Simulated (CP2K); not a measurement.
# B2H4F2 (SMILES [BH2-]1[F+][BH2-][F+]1): PBE/DZVP-MOLOPT-SR-GTH (core potential)

What is the vertical singlet–triplet gap of B2H4F2 at PBE/DZVP-MOLOPT-SR-GTH (core potential)? 

The results are computed with CP2K 2026.2.

1 further run of the same task is left out (set aside as unsound or not needed).

### Step 1. The structure to begin with

The species is B2H4F2 (8 atoms), meant as a singlet with charge 0. As SMILES, `[BH2-]1[F+][BH2-][F+]1`. Geometry: relaxed at PBE0-D4/def2-TZVP.

Bond lengths: B1–F2 1.538 Å, F2–B3 1.538 Å, B1–F4 1.538 Å, B3–F4 1.538 Å, B1–H5 1.190 Å, B1–H6 1.190 Å, B3–H7 1.190 Å, B3–H8 1.190 Å. Some angles: B1–F2–B3 91.9°, F2–B1–F4 88.1°, F2–B3–F4 88.1°, B1–F4–B3 91.9°, F2–B1–H5 110.0°, F2–B1–H6 110.0°, F4–B1–H5 110.0°, F4–B1–H6 110.0°, F2–B3–H7 110.0°, F2–B3–H8 110.0°.

### Step 2. A single-point energy at PBE/DZVP-MOLOPT-SR-GTH (core potential)

Contents of run.inp:

```
&GLOBAL
  PROJECT run
  RUN_TYPE ENERGY
  PRINT_LEVEL MEDIUM
&END GLOBAL

&FORCE_EVAL
  METHOD QS
  &DFT
    BASIS_SET_FILE_NAME BASIS_MOLOPT
    POTENTIAL_FILE_NAME GTH_POTENTIALS
    &QS
      METHOD GPW
      EPS_DEFAULT 1.0E-10
    &END QS
    &MGRID
      CUTOFF 400
      REL_CUTOFF 50
      NGRIDS 4
    &END MGRID
    &POISSON
      PERIODIC NONE
      POISSON_SOLVER MULTIPOLE
    &END POISSON
    &SCF
      SCF_GUESS ATOMIC
      EPS_SCF 1.0E-06
      MAX_SCF 150
      ADDED_MOS 10
      &DIAGONALIZATION
        ALGORITHM STANDARD
      &END DIAGONALIZATION
      &MIXING
        METHOD PULAY_MIXING
        ALPHA 0.3
        NBUFFER 8
      &END MIXING
    &END SCF
    &XC
      &XC_FUNCTIONAL PBE
      &END XC_FUNCTIONAL
    &END XC
    &PRINT
      &MOMENTS
        PERIODIC F
        REFERENCE COM
        MAX_MOMENT 1
      &END MOMENTS
      &MO ON
        ENERGIES T
        OCCUPATION_NUMBERS T
        NDIGITS 6
        &EACH
          QS_SCF 0
        &END EACH
        ADD_LAST NUMERIC
      &END MO
      &HIRSHFELD OFF
      &END HIRSHFELD
    &END PRINT
  &END DFT
  &SUBSYS
    &CELL
      ABC 9.9 10.1 9.4
      PERIODIC NONE
    &END CELL
    &COORD
      SCALED T
      B    0.45070707   0.59376733   0.46874468
      F    0.56437374   0.55304455   0.57134043
      B    0.54929293   0.40619307   0.53126596
      F    0.43567677   0.44691584   0.42860638
      H    0.49636364   0.65416337   0.37124468
      H    0.35452525   0.62951980   0.53425532
      H    0.64547475   0.37036139   0.46578723
      H    0.50357576   0.34583663   0.62875532
    &END COORD
    &KIND B
      BASIS_SET DZVP-MOLOPT-SR-GTH-q3
      POTENTIAL GTH-PBE-q3
    &END KIND
    &KIND F
      BASIS_SET DZVP-MOLOPT-SR-GTH-q7
      POTENTIAL GTH-PBE-q7
    &END KIND
    &KIND H
      BASIS_SET DZVP-MOLOPT-SR-GTH-q1
      POTENTIAL GTH-PBE-q1
    &END KIND
  &END SUBSYS
&END FORCE_EVAL
```

Started as:

```sh
$ OMP_NUM_THREADS=1 cp2k.psmp run.inp > run.out
```

Output:

```text
CP2K| version string:                                       CP2K version 2026.2
[...]
 GLOBAL| Method name                                                        CP2K
[...]
 GLOBAL| Run type                                                         ENERGY
[...]
 DFT| Spin restricted Kohn-Sham (RKS) calculation                            RKS
 DFT| Multiplicity                                                             1
[...]
 DFT| Charge                                                                   0
[...]
 FUNCTIONAL| PBE:
 QS| Method:                                                                 GPW
[...]
 QS| Density cutoff [a.u.]:                                                200.0
[...]
 QS| Relative density cutoff [a.u.]:                                        25.0
[...]
                             - Atoms:                                          8
[...]
                             - Spherical basis functions:                     72
[...]
 Number of electrons:                                                         24
[...]
     1 NoMix/Diag. 0.30E+00    0.9     1.26937086       -56.0856386438 -5.61E+01
[...]
    13 Pulay/Diag. 0.30E+00    1.4     0.00000082       -56.5420865137 -4.82E-06
  *** SCF run converged in    13 steps ***
[...]
  Overlap energy of the core charge distribution:               0.00000680845382
  Self energy of the core charge distribution:               -146.38563924759330
  Core Hamiltonian energy:                                     42.49209643884980
  Hartree energy:                                              60.26981499723082
  Exchange-correlation energy:                                -12.91836551060566
  Total energy:                                               -56.54208651366454
[...]
                     Mulliken Population Analysis
 #  Atom  Element  Kind  Atomic population                           Net charge
       1     B        1          3.008016                             -0.008016
       2     F        2          7.148374                             -0.148374
       3     B        1          3.008068                             -0.008068
       4     F        2          7.148422                             -0.148422
       5     H        3          0.921766                              0.078234
       6     H        3          0.921795                              0.078205
       7     H        3          0.921781                              0.078219
       8     H        3          0.921777                              0.078223
 # Total charge                             24.000000                 -0.000000
[...]
  Dipole moment [Debye]
    X=  0.1985027E-04 Y=  0.5536586E-03 Z=  0.2676581E-03  Total=      0.0006153
 ENERGY| Total FORCE_EVAL ( QS ) energy [hartree]            -56.542086513664536
[...]
```

It took 18 s on 1 thread of Intel Xeon 6975P-C (Granite Rapids), shared host; peak memory 1.3 GiB.

### Step 3. The triplet, same level

Contents of job.inp:

```
&GLOBAL
  PROJECT_NAME job
  RUN_TYPE ENERGY
  PRINT_LEVEL MEDIUM
&END GLOBAL

&FORCE_EVAL
  METHOD QUICKSTEP
  &DFT
    BASIS_SET_FILE_NAME BASIS_MOLOPT
    POTENTIAL_FILE_NAME GTH_POTENTIALS
    MULTIPLICITY 3
    UKS T
    &QS
      METHOD GPW
      EPS_DEFAULT 1.0E-10
    &END QS
    &MGRID
      CUTOFF 400
      REL_CUTOFF 50
      NGRIDS 4
    &END MGRID
    &POISSON
      PERIODIC NONE
      POISSON_SOLVER MULTIPOLE
    &END POISSON
    &SCF
      SCF_GUESS ATOMIC
      EPS_SCF 1.0E-05
      MAX_SCF 40
      &OT
        MINIMIZER DIIS
        PRECONDITIONER FULL_ALL
      &END OT
      &OUTER_SCF
        EPS_SCF 1.0E-05
        MAX_SCF 2
      &END OUTER_SCF
    &END SCF
    &XC
      &XC_FUNCTIONAL PBE
      &END XC_FUNCTIONAL
    &END XC
    &PRINT
      &MOMENTS
        PERIODIC F
        REFERENCE COM
        MAX_MOMENT 1
      &END MOMENTS
      &MO_CUBES
        NLUMO 2
        NHOMO -1
        WRITE_CUBE F
      &END MO_CUBES
      &HIRSHFELD OFF
      &END HIRSHFELD
    &END PRINT
  &END DFT
  &SUBSYS
    &CELL
      ABC 9.9 10.1 9.4
      PERIODIC NONE
    &END CELL
    &COORD
      B     -0.488000     0.947300    -0.293800
      F      0.637300     0.536000     0.670600
      B      0.488000    -0.947200     0.293900
      F     -0.636800    -0.535900    -0.671100
      H     -0.036000     1.557300    -1.210300
      H     -1.440200     1.308400     0.322000
      H      1.440200    -1.309100    -0.321600
      H      0.035400    -1.556800     1.210300
    &END COORD
    &TOPOLOGY
      &CENTER_COORDINATES
      &END CENTER_COORDINATES
    &END TOPOLOGY
    &KIND B
      BASIS_SET DZVP-MOLOPT-SR-GTH-q3
      POTENTIAL GTH-PBE-q3
    &END KIND
    &KIND F
      BASIS_SET DZVP-MOLOPT-SR-GTH-q7
      POTENTIAL GTH-PBE-q7
    &END KIND
    &KIND H
      BASIS_SET DZVP-MOLOPT-SR-GTH-q1
      POTENTIAL GTH-PBE-q1
    &END KIND
  &END SUBSYS
&END FORCE_EVAL
```

Started as:

```sh
$ OMP_NUM_THREADS=1 cp2k.psmp -i job.inp -o job.out
```

Output, cut to the lines that bear on the results:

```text
CP2K| version string:                                       CP2K version 2026.2
[...]
 GLOBAL| Method name                                                        CP2K
[...]
 GLOBAL| Run type                                                         ENERGY
[...]
 DFT| Spin unrestricted (spin-polarized) Kohn-Sham calculation               UKS
 DFT| Multiplicity                                                             3
[...]
 DFT| Charge                                                                   0
[...]
 FUNCTIONAL| PBE:
 QS| Method:                                                                 GPW
[...]
 QS| Density cutoff [a.u.]:                                                200.0
[...]
 QS| Relative density cutoff [a.u.]:                                        25.0
[...]
                             - Atoms:                                          8
[...]
                             - Spherical basis functions:                     72
[...]
 Number of electrons:                                                         13
[...]
     1 OT DIIS     0.15E+00    1.6     0.08971793       -54.2534975703 -5.43E+01
[...]
    39 OT DIIS     0.15E+00    1.5     0.00000936       -56.3106237193 -4.55E-08
  *** SCF run converged in    39 steps ***
[...]
  Overlap energy of the core charge distribution:               0.00000680845620
  Self energy of the core charge distribution:               -146.38563924759330
  Core Hamiltonian energy:                                     42.35927087765339
  Hartree energy:                                              60.51533501796027
  Exchange-correlation energy:                                -12.79959717575355
  Total energy:                                               -56.31062371927700
[...]
                     Mulliken Population Analysis
 #  Atom  Element  Kind  Atomic population (alpha,beta) Net charge  Spin moment
       1     B        1         1.945944     1.256917    -0.202861     0.689028
       2     F        2         3.523378     3.487782    -0.011160     0.035596
       3     B        1         1.947152     1.256092    -0.203244     0.691061
       4     F        2         3.523525     3.487819    -0.011343     0.035706
[...]
  Dipole moment [Debye]
    X= -0.9986073E-04 Y= -0.3493408E-03 Z=  0.4883838E-05  Total=      0.0003634
[...]
 HOMO - LUMO gap [eV] :    1.075409
 ENERGY| Total FORCE_EVAL ( QS ) energy [hartree]            -56.310623719277004
[...]
```

Wall time 71 s (1 thread of Intel Xeon 6975P-C (Granite Rapids), shared host); peak memory 1 GiB.

### Step 4. Summary of results

At PBE/DZVP-MOLOPT-SR-GTH (core potential):

| quantity | value |
| --- | --- |
| singlet: total energy | -56.54209 Eh |
| singlet: dipole moment | 0.00 D |
| singlet: HOMO energy | -7.55 eV |
| singlet: LUMO energy | -0.93 eV |
| singlet: HOMO–LUMO gap | 6.62 eV |
| triplet: total energy | -56.31062 Eh |
| triplet: dipole moment | 0.00 D |
| triplet: HOMO energy (highest over α and β) | -1.74 eV |
| triplet: ⟨S²⟩ | 2.002 |
| vertical energy of the triplet above the singlet | 6.298 eV |

In words: At this shape the triplet lies 6.30 eV (608 kJ/mol) above the singlet.
